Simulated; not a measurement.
**ClGaH₃N with the probe Br-: a probe moved round a molecule**

A grid of calculations on ClGaH₃N (SMILES [NH2][GaH][Cl]) with the probe Br-, to see where the energy is lowest and how it rises around there.

Program: an electronic-structure code. Level of theory: RKS PBE0-D4/def2-SVPD. These are calculated values, not measurements.

### Step 1. Where the work starts

SMILES `[NH2][GaH][Cl]`, 6 atoms, charge 0, spin multiplicity 1.

Atoms are counted from 1 here; the program's logs count them from 0.

Bond lengths: N1–Ga2 1.815 Å, N1–H4 1.019 Å, N1–H5 1.018 Å, Ga2–Cl3 2.184 Å, Ga2–H6 1.552 Å. Angles: Ga2–N1–H4 122.9°, Ga2–N1–H5 124.4°, H4–N1–H5 112.7°, N1–Ga2–Cl3 112.9°, N1–Ga2–H6 126.9°, Cl3–Ga2–H6 120.2°.

Geometry (Å):

| atom | x (Å) | y (Å) | z (Å) |
| --- | --- | --- | --- |
| N1 | -0.17481 | 0.66071 | 0.76366 |
| Ga2 | -0.09115 | -0.48916 | -0.63872 |
| Cl3 | 1.91529 | -1.28772 | -0.96447 |
| H4 | 0.63624 | 0.90058 | 1.33209 |
| H5 | -1.02329 | 1.13390 | 1.06945 |
| H6 | -1.26226 | -0.91831 | -1.56201 |

This geometry comes from a loose relaxation at PBE in a small basis, which is not shown.

### Step 2. Relaxing the molecule

File input.yaml:

```yaml
crystal:
  periodic: [false, false, false]
  atoms:
    - { symbol: "N", position_ang: [-0.174812, 0.660711, 0.763662] }
    - { symbol: Ga, position_ang: [-0.091154, -0.489162, -0.638719] }
    - { symbol: Cl, position_ang: [1.915291, -1.287723, -0.96447] }
    - { symbol: H, position_ang: [0.63624, 0.900579, 1.332086] }
    - { symbol: H, position_ang: [-1.023294, 1.133899, 1.069447] }
    - { symbol: H, position_ang: [-1.262262, -0.918314, -1.562006] }
basis:
  gaussian: { orbitals: def2-SVPD }
hamiltonian:
  xc: pbe0
  dispersion: d4
output:
  forces: true
relax:
  f_tol: 0.003
  max_steps: 120
```

Launch:

```sh
dft run input.yaml --threads 1 --pin off --max-ram 2560MiB --backend cpu --events-out ev --progress --plain --runs-dir out
```

Log:

```text
Warning: RAYON_NUM_THREADS=1 ignored (pool sized by the plan → 1); use --threads N
The last accepted step is kept in <dir> (removed where the run ends without a failure and the disk answers)
Engine: dft, aarch64-unknown-linux-gnu
Functional definition: PBE0
  parameter a = 0.25
  parameter kappa = 0.804
  parameter beta = 0.06672455060314922
  exchange = (1 - a)*pbe_x(kappa = kappa, mu = beta*pi^2/3) + a*exact_x
  correlation = pbe_c(beta = beta)
1123 factors; integrals over basis functions are off by at most 2.9e-4 eV
mean field evaluation 1: about -66411.2101 eV, gradient 5.7e1 eV
mean field evaluation 2: about -66391.9386 eV, gradient 1.0e2 eV
mean field evaluation 4: about -66417.4103 eV, gradient 5.4e0 eV
mean field evaluation 8: about -66417.4754 eV, gradient 6.2e-2 eV
mean field -66417.47540120 eV, -2440.7972016124 hartree, gradient 5.4e-5 eV, S^2 0.000000; 0 other end points of the search recorded, 0 dependent functions left out
the calculation of the forces begins
reference -66417.47543666 eV, -2440.7972029154 hartree; 29, 29 occupied and 80, 80 virtual orbitals, 1123 factors
relax step   1: F+E_penalty+E_count = -66417.56998250 eV  Δ(F+E_penalty+E_count) = +0.000e0 eV  max|allowed force component| = 3.271e-1 eV/Å  Δτ_max = 0.0000 Å  (26 SCF iters, accepted)
these checks for a lower state are left out or cut short: starts, cluster_reference, orbital_swaps, neighbouring_geometries, increment
1123 factors; integrals over basis functions are off by at most 3.0e-4 eV
mean field evaluation 16: about -66417.4739 eV, gradient 1.8e0 eV
mean field -66417.48288000 eV, -2440.7974764531 hartree, gradient 6.1e-5 eV, S^2 0.000000; 0 other end points of the search recorded, 0 dependent functions left out
the calculation of the forces begins
reference -66417.48291544 eV, -2440.7974777554 hartree; 29, 29 occupied and 80, 80 virtual orbitals, 1123 factors
relax step   2: F+E_penalty+E_count = -66417.57784446 eV  Δ(F+E_penalty+E_count) = -7.862e-3 eV  max|allowed force component| = 9.293e-2 eV/Å  Δτ_max = 0.0135 Å  (27 SCF iters, accepted)
these checks for a lower state are left out or cut short: starts, cluster_reference, orbital_swaps, neighbouring_geometries, increment
1123 factors; integrals over basis functions are off by at most 3.1e-4 eV
mean field -66417.48336431 eV, -2440.7974942514 hartree, gradient 6.1e-5 eV, S^2 0.000000; 0 other end points of the search recorded, 0 dependent functions left out
the calculation of the forces begins
reference -66417.48339976 eV, -2440.7974955539 hartree; 29, 29 occupied and 80, 80 virtual orbitals, 1123 factors
relax step   3: F+E_penalty+E_count = -66417.57845009 eV  Δ(F+E_penalty+E_count) = -6.056e-4 eV  max|allowed force component| = 1.082e-2 eV/Å  Δτ_max = 0.0047 Å  (27 SCF iters, accepted)
these checks for a lower state are left out or cut short: starts, cluster_reference, orbital_swaps, neighbouring_geometries, increment
1123 factors; integrals over basis functions are off by at most 3.1e-4 eV
mean field -66417.48337445 eV, -2440.7974946240 hartree, gradient 2.1e-5 eV, S^2 0.000000; 0 other end points of the search recorded, 0 dependent functions left out
the calculation of the forces begins
reference -66417.48340990 eV, -2440.7974959265 hartree; 29, 29 occupied and 80, 80 virtual orbitals, 1123 factors
relax step   4: F+E_penalty+E_count = -66417.57845412 eV  Δ(F+E_penalty+E_count) = -4.036e-6 eV  max|allowed force component| = 4.423e-3 eV/Å  Δτ_max = 0.0007 Å  (20 SCF iters, accepted)
these checks for a lower state are left out or cut short: starts, cluster_reference, orbital_swaps, neighbouring_geometries, increment
1123 factors; integrals over basis functions are off by at most 3.1e-4 eV
mean field evaluation 32: about -66417.4834 eV, gradient 1.3e-5 eV
mean field -66417.48338058 eV, -2440.7974948490 hartree, gradient 1.6e-5 eV, S^2 0.000000; 0 other end points of the search recorded, 0 dependent functions left out
the calculation of the forces begins
reference -66417.48341602 eV, -2440.7974961515 hartree; 29, 29 occupied and 80, 80 virtual orbitals, 1123 factors
relax step   5: F+E_penalty+E_count = -66417.57845588 eV  Δ(F+E_penalty+E_count) = -1.760e-6 eV  max|allowed force component| = 1.620e-3 eV/Å  Δτ_max = 0.0008 Å  (21 SCF iters, accepted)
1123 factors; integrals over basis functions are off by at most 3.1e-4 eV
mean field -66417.48338058 eV, -2440.7974948490 hartree, gradient 1.6e-5 eV, S^2 0.000000; 1 other end points of the search recorded, 0 dependent functions left out
the calculation of the forces begins
reference -66417.48341602 eV, -2440.7974961515 hartree; 29, 29 occupied and 80, 80 virtual orbitals, 1123 factors
Total energy: -66417.57849132 eV, -2440.8009901045 hartree
Atom 0 at    -0.173994     0.657070     0.758898 Å, force     0.000945    -0.000005     0.001366 eV/Å
Atom 1 at    -0.087658    -0.484510    -0.631682 Å, force    -0.000100    -0.000730    -0.001620 eV/Å
Atom 2 at     1.900547    -1.282317    -0.962591 Å, force    -0.000429     0.000094     0.000208 eV/Å
Atom 3 at     0.628344     0.896791     1.324839 Å, force    -0.000726     0.000480    -0.000207 eV/Å
Atom 4 at    -1.015764     1.125797     1.062178 Å, force     0.000005    -0.000195    -0.000370 eV/Å
Atom 5 at    -1.251466    -0.912841    -1.551643 Å, force     0.000305     0.000356     0.000624 eV/Å
Dipole moment:    -0.442209     0.292392     0.216976 e Å
```

Run time: 29 s. Hardware: 1 thread of Arm Neoverse V2, shared host; peak memory 0.24 GiB.

Step by step:

| step | energy from step 1 (eV) | largest force component (eV/Å) |
| --- | --- | --- |
| 1 | 0.0000 | 0.3271 |
| 2 | -0.0079 | 0.0929 |
| 3 | -0.0085 | 0.0108 |
| 4 | -0.0085 | 0.0044 |
| 5 | -0.0085 | 0.0016 |

Distances of close pairs at the start and the end, largest changes first:

| bond | before (Å) | after (Å) | change (Å) |
| --- | --- | --- | --- |
| Ga2–Cl3 | 2.184 | 2.168 | -0.016 |
| N1–Ga2 | 1.815 | 1.801 | -0.014 |
| N1–H5 | 1.018 | 1.010 | -0.008 |
| N1–H4 | 1.019 | 1.011 | -0.008 |
| Ga2–H6 | 1.552 | 1.544 | -0.008 |

### Step 3. Reference: Br− by itself, as typed

File input.yaml:

```yaml
crystal:
  periodic: [false, false, false]
  atoms:
    - { symbol: Br, position_ang: [0.0, 0.0, 0.0] }
total_charge: -1
basis:
  gaussian: { orbitals: def2-SVPD }
hamiltonian:
  xc: pbe0
```

Launch:

```sh
dft run input.yaml --threads 1 --pin off --max-ram 2560MiB --backend cpu --events-out ev --progress --plain --runs-dir out
```

Log:

```text
Warning: RAYON_NUM_THREADS=1 ignored (pool sized by the plan → 1); use --threads N
[... 7 set-up lines as earlier in the session ...]
276 factors; integrals over basis functions are off by at most 5.7e-5 eV
mean field evaluation 1: about -70030.5164 eV, gradient 2.9e1 eV
mean field evaluation 2: about -70030.5257 eV, gradient 3.2e1 eV
mean field evaluation 4: about -70032.1093 eV, gradient 1.9e-1 eV
mean field evaluation 8: about -70032.1111 eV, gradient 3.2e-4 eV
mean field -70032.11113746 eV, -2573.6326148317 hartree, gradient 9.8e-6 eV, S^2 0.000000; 0 other end points of the search recorded, 0 dependent functions left out
reference -70032.11115424 eV, -2573.6326154484 hartree; 18, 18 occupied and 23, 23 virtual orbitals, 276 factors
Total energy: -70032.11115424 eV, -2573.6326154484 hartree
```

It took 0.35 s on 1 thread of Arm Neoverse V2, shared host; peak memory 0.069 GiB.

### Step 4. Plan of the scan

The probe is moved over a plane parallel to the molecule's main plane, 3.10 Å above it (x and y are the axes of that plane, centred on the molecule).

- x of the probe's Br atom: 11 values from −3.65 to 3.65 Å
- y of the probe's Br atom: 11 values from −3.65 to 3.65 Å

Nothing else is relaxed (molecule and probe rigid). Energies count from molecule and probe far apart, each relaxed in its own basis (no counterpoise correction). Points are written as (first, second).

The probe Br- moves over a plane: parallel to the molecule's main plane, 3.10 Å above it. The molecule is turned into the frame of its main axes, as the inputs below show.

Of the runs on the grid, 3 are shown in the steps below; the others differ only in the two coordinates.

### Step 5. Point (−2.92 Å, 0.00 Å)

File input.yaml:

```yaml
crystal:
  periodic: [false, false, false]
  atoms:
    - { symbol: "N", position_ang: [1.574703, 0.412243, 0.0] }
    - { symbol: Ga, position_ang: [0.169696, -0.714844, 0.0] }
    - { symbol: Cl, position_ang: [-1.7444, 0.302601, 0.0] }
    - { symbol: H, position_ang: [1.473601, 1.417867, -0.000718] }
    - { symbol: H, position_ang: [2.541663, 0.120265, -0.000229] }
    - { symbol: H, position_ang: [0.220666, -2.258103, 0.000325] }
    - { symbol: Br, position_ang: [-2.92, 0.0, 3.1] }
total_charge: -1
basis:
  gaussian: { orbitals: def2-SVPD }
hamiltonian:
  xc: pbe0
  dispersion: d4
output:
  forces: true
```

Launch:

```sh
dft run input.yaml --threads 1 --pin off --max-ram 2560MiB --backend cpu --events-out ev --progress --plain --runs-dir out
```

Log:

```text
Warning: RAYON_NUM_THREADS=1 ignored (pool sized by the plan → 1); use --threads N
[... 7 set-up lines as earlier in the session ...]
1429 factors; integrals over basis functions are off by at most 1.3e-3 eV
mean field evaluation 1: about -136445.8224 eV, gradient 4.2e1 eV
mean field evaluation 2: about -136439.9131 eV, gradient 6.8e1 eV
mean field evaluation 4: about -136449.3618 eV, gradient 3.5e0 eV
mean field evaluation 8: about -136449.4036 eV, gradient 1.9e-1 eV
mean field evaluation 16: about -136449.4037 eV, gradient 5.4e-5 eV
mean field -136449.40368584 eV, -5014.4230967269 hartree, gradient 5.3e-5 eV, S^2 0.000000; 0 other end points of the search recorded, 0 dependent functions left out
the calculation of the forces begins
reference -136449.40372340 eV, -5014.4230981072 hartree; 47, 47 occupied and 103, 103 virtual orbitals, 1429 factors
Total energy: -136449.55176882 eV, -5014.4285386759 hartree
Atom 0 at     1.574703     0.412243     0.000000 Å, force     0.423654     0.063425    -0.122728 eV/Å
Atom 1 at     0.169696    -0.714844     0.000000 Å, force    -0.943111     0.206859     0.271071 eV/Å
Atom 2 at    -1.744400     0.302601     0.000000 Å, force     0.483087    -0.134613    -0.523898 eV/Å
Atom 3 at     1.473601     1.417867    -0.000718 Å, force    -0.051385    -0.033821     0.047527 eV/Å
Atom 4 at     2.541663     0.120265    -0.000229 Å, force    -0.009291     0.040241     0.028590 eV/Å
Atom 5 at     0.220666    -2.258103     0.000325 Å, force     0.137875    -0.072419    -0.051407 eV/Å
Atom 6 at    -2.920000     0.000000     3.100000 Å, force    -0.040828    -0.069672     0.350846 eV/Å
Dipole moment:     1.976448    -0.218608    -1.686873 e Å
```

Run time: 12 s. Hardware: 1 thread of Arm Neoverse V2, shared host; peak memory 0.4 GiB.

That is 3.2 kcal/mol from the zero.

### Step 6. Point (−2.19 Å, 1.46 Å)

input.yaml, as its differences from that of step 5:

```diff
@@ -9,3 +9,3 @@
     - { symbol: H, position_ang: [0.220666, -2.258103, 0.000325] }
-    - { symbol: Br, position_ang: [-2.92, 0.0, 3.1] }
+    - { symbol: Br, position_ang: [-2.19, 1.46, 3.1] }
 total_charge: -1
```

Launch:

```sh
dft run input.yaml --threads 1 --pin off --max-ram 2560MiB --backend cpu --events-out ev --progress --plain --runs-dir out
```

Log:

```text
Warning: RAYON_NUM_THREADS=1 ignored (pool sized by the plan → 1); use --threads N
[... 7 set-up lines as earlier in the session ...]
1429 factors; integrals over basis functions are off by at most 1.3e-3 eV
mean field evaluation 1: about -136445.8394 eV, gradient 4.2e1 eV
mean field evaluation 2: about -136439.5563 eV, gradient 6.9e1 eV
mean field evaluation 4: about -136449.3699 eV, gradient 3.6e0 eV
mean field evaluation 8: about -136449.4106 eV, gradient 2.1e-1 eV
mean field evaluation 16: about -136449.4107 eV, gradient 6.1e-5 eV
mean field -136449.41070020 eV, -5014.4233544999 hartree, gradient 6.1e-5 eV, S^2 0.000000; 0 other end points of the search recorded, 0 dependent functions left out
the calculation of the forces begins
reference -136449.41073783 eV, -5014.4233558827 hartree; 47, 47 occupied and 103, 103 virtual orbitals, 1429 factors
Total energy: -136449.56028341 eV, -5014.4288515815 hartree
Atom 0 at     1.574703     0.412243     0.000000 Å, force     0.381013    -0.042930    -0.192007 eV/Å
Atom 1 at     0.169696    -0.714844     0.000000 Å, force    -0.802041     0.409988     0.250679 eV/Å
Atom 2 at    -1.744400     0.302601     0.000000 Å, force     0.370611    -0.355832    -0.496125 eV/Å
Atom 3 at     1.473601     1.417867    -0.000718 Å, force    -0.086555    -0.019857     0.100272 eV/Å
Atom 4 at     2.541663     0.120265    -0.000229 Å, force    -0.017653     0.036777     0.025592 eV/Å
Atom 5 at     0.220666    -2.258103     0.000325 Å, force     0.126714    -0.114582    -0.020501 eV/Å
Atom 6 at    -2.190000     1.460000     3.100000 Å, force     0.027911     0.086435     0.332090 eV/Å
Dipole moment:     1.587183    -1.002388    -1.683269 e Å
```

Run time: 12 s. Hardware: 1 thread of Arm Neoverse V2, shared host; peak memory 0.4 GiB.

On the map this point reads 3.0 kcal/mol.

### Step 7. The run at (0.00 Å, −0.73 Å)

input.yaml, as its differences from that of step 6:

```diff
@@ -9,3 +9,3 @@
     - { symbol: H, position_ang: [0.220666, -2.258103, 0.000325] }
-    - { symbol: Br, position_ang: [-2.19, 1.46, 3.1] }
+    - { symbol: Br, position_ang: [0.0, -0.73, 3.1] }
 total_charge: -1
```

Launch:

```sh
dft run input.yaml --threads 1 --pin off --max-ram 2560MiB --backend cpu --events-out ev --progress --plain --runs-dir out
```

Log:

```text
Warning: RAYON_NUM_THREADS=1 ignored (pool sized by the plan → 1); use --threads N
[... 7 set-up lines as earlier in the session ...]
1428 factors; integrals over basis functions are off by at most 1.6e-3 eV
mean field evaluation 1: about -136446.9301 eV, gradient 4.2e1 eV
mean field evaluation 2: about -136441.3770 eV, gradient 6.7e1 eV
mean field evaluation 4: about -136450.2441 eV, gradient 3.4e0 eV
mean field evaluation 8: about -136450.2792 eV, gradient 1.6e-1 eV
mean field evaluation 16: about -136450.2793 eV, gradient 4.5e-5 eV
mean field -136450.27928092 eV, -5014.4552742527 hartree, gradient 4.5e-5 eV, S^2 0.000000; 0 other end points of the search recorded, 0 dependent functions left out
the calculation of the forces begins
reference -136450.27931892 eV, -5014.4552756491 hartree; 47, 47 occupied and 103, 103 virtual orbitals, 1428 factors
Total energy: -136450.45583040 eV, -5014.4617623262 hartree
Atom 0 at     1.574703     0.412243     0.000000 Å, force     0.504002     0.423710    -0.753760 eV/Å
Atom 1 at     0.169696    -0.714844     0.000000 Å, force    -0.051604    -0.392625     2.114992 eV/Å
Atom 2 at    -1.744400     0.302601     0.000000 Å, force    -0.475947     0.283217    -0.543203 eV/Å
Atom 3 at     1.473601     1.417867    -0.000718 Å, force    -0.000428    -0.076425     0.086661 eV/Å
Atom 4 at     2.541663     0.120265    -0.000229 Å, force    -0.071767     0.017240     0.053351 eV/Å
Atom 5 at     0.220666    -2.258103     0.000325 Å, force     0.005890    -0.114362    -0.472487 eV/Å
Atom 6 at     0.000000    -0.730000     3.100000 Å, force     0.089854    -0.140755    -0.485553 eV/Å
Dipole moment:     0.437787     0.111036    -1.168217 e Å
```

Wall time 12 s (1 thread of Arm Neoverse V2, shared host); peak memory 0.41 GiB.

That is −17.7 kcal/mol from the zero.

### Step 8. The map

121 points were computed. Energies in kcal/mol, from molecule and probe far apart, each relaxed in its own basis (no counterpoise correction):

```
y of the probe's Br atom (Å) ↓, x of the probe's Br atom (Å) →  −3.65  −2.92  −2.19  −1.46  −0.73   0.00   0.73   1.46   2.19  2.92  3.65
                                                          3.65    2.1    1.8    1.3    0.5   −0.6   −1.8   −2.9   −3.7   −4.1  −4.2  −4.0
                                                          2.92    2.3    2.0    1.4    0.4   −1.1   −2.6   −3.8   −4.6   −5.0  −5.1  −4.9
                                                          2.19    2.4    2.3    1.8    0.6   −1.4   −3.3   −4.3   −4.8   −5.2  −5.7  −5.7
                                                          1.46    2.6    2.9    3.0    1.4   −2.0   −4.6   −4.7   −4.1   −4.6  −5.7  −6.3
                                                          0.73    2.8    3.6    4.2    1.7   −4.0   −7.8   −6.8   −4.2   −4.1  −5.8  −6.7
                                                          0.00    2.6    3.2    3.1   −1.0   −8.6  −13.3  −11.7   −7.4   −5.8  −6.6  −7.3
                                                         −0.73    1.9    1.5   −0.3   −5.6  −13.2  −17.7  −16.3  −12.0   −9.0  −8.2  −7.8
                                                         −1.46    1.1   −0.2   −3.1   −8.2  −14.1  −17.5  −16.8  −13.7  −10.7  −8.9  −7.8
                                                         −2.19    0.6   −1.0   −3.8   −7.6  −11.5  −13.8  −13.8  −12.1  −10.1  −8.4  −7.1
                                                         −2.92    0.3   −1.1   −3.2   −5.8   −8.2   −9.7  −10.1   −9.4   −8.3  −7.1  −6.1
                                                         −3.65    0.2   −0.9   −2.4   −4.1   −5.7   −6.8   −7.2   −7.0   −6.4  −5.7  −5.0
```

On the same grid, charge on the probe (e):

| y of the probe's Br atom (Å) ↓, x of the probe's Br atom (Å) → | −3.65 | −2.92 | −2.19 | −1.46 | −0.73 | 0.00 | 0.73 | 1.46 | 2.19 | 2.92 | 3.65 |
| --- | --- | --- | --- | --- | --- | --- | --- | --- | --- | --- | --- |
| 3.65 | −0.999 | −0.999 | −0.998 | −0.997 | −0.995 | −0.993 | −0.992 | −0.992 | −0.994 | −0.996 | −0.998 |
| 2.92 | −1.000 | −1.000 | −0.998 | −0.996 | −0.994 | −0.990 | −0.989 | −0.989 | −0.991 | −0.994 | −0.996 |
| 2.19 | −1.000 | −0.999 | −0.995 | −0.993 | −0.988 | −0.984 | −0.984 | −0.986 | −0.988 | −0.992 | −0.995 |
| 1.46 | −1.000 | −0.994 | −0.986 | −0.978 | −0.966 | −0.960 | −0.966 | −0.977 | −0.985 | −0.990 | −0.992 |
| 0.73 | −0.999 | −0.988 | −0.972 | −0.950 | −0.924 | −0.913 | −0.927 | −0.954 | −0.976 | −0.986 | −0.990 |
| 0.00 | −0.998 | −0.985 | −0.958 | −0.920 | −0.885 | −0.873 | −0.887 | −0.922 | −0.960 | −0.980 | −0.987 |
| −0.73 | −0.997 | −0.983 | −0.950 | −0.904 | −0.869 | −0.861 | −0.872 | −0.905 | −0.947 | −0.974 | −0.985 |
| −1.46 | −0.995 | −0.982 | −0.952 | −0.909 | −0.876 | −0.867 | −0.879 | −0.908 | −0.946 | −0.973 | −0.984 |
| −2.19 | −0.993 | −0.983 | −0.961 | −0.929 | −0.900 | −0.890 | −0.900 | −0.925 | −0.955 | −0.975 | −0.986 |
| −2.92 | −0.994 | −0.986 | −0.972 | −0.952 | −0.933 | −0.923 | −0.929 | −0.946 | −0.966 | −0.980 | −0.989 |
| −3.65 | −0.996 | −0.991 | −0.983 | −0.971 | −0.960 | −0.954 | −0.957 | −0.966 | −0.977 | −0.986 | −0.992 |

### Step 9. Outcome

| quantity | value |
| --- | --- |
| lowest point | (0.00 Å, −0.73 Å) [nearest 1 Ga at 3.10 Å], −17.7 kcal/mol |
| highest computed point | (−2.19 Å, 0.73 Å), 21.8 kcal/mol above the lowest |
| charge on the probe (e) | −1.000 at (−3.65 Å, 1.46 Å) to −0.861 at (0.00 Å, −0.73 Å); −0.861 at the lowest point |
| time for the whole task | 25 min on 1 thread, shared host |

What this shows: The lowest computed point is at (0.00 Å, −0.73 Å) [nearest 1 Ga at 3.10 Å], −17.7 kcal/mol from molecule and probe far apart, each relaxed in its own basis (no counterpoise correction). The grid is coarse, so the lowest point of the scanned range may lie between grid points; coordinates that were held can hide deeper minima. The grid shows no well of another kind. The highest computed point, (−2.19 Å, 0.73 Å) [nearest 1 Cl at 3.16 Å], lies 21.8 kcal/mol above the lowest. Near the minimum the curvatures are about 0.38 and 0.44 eV/Å² along the soft and the stiff direction. No counterpoise correction was made, so wells between separate parts tend to come out somewhat too deep.
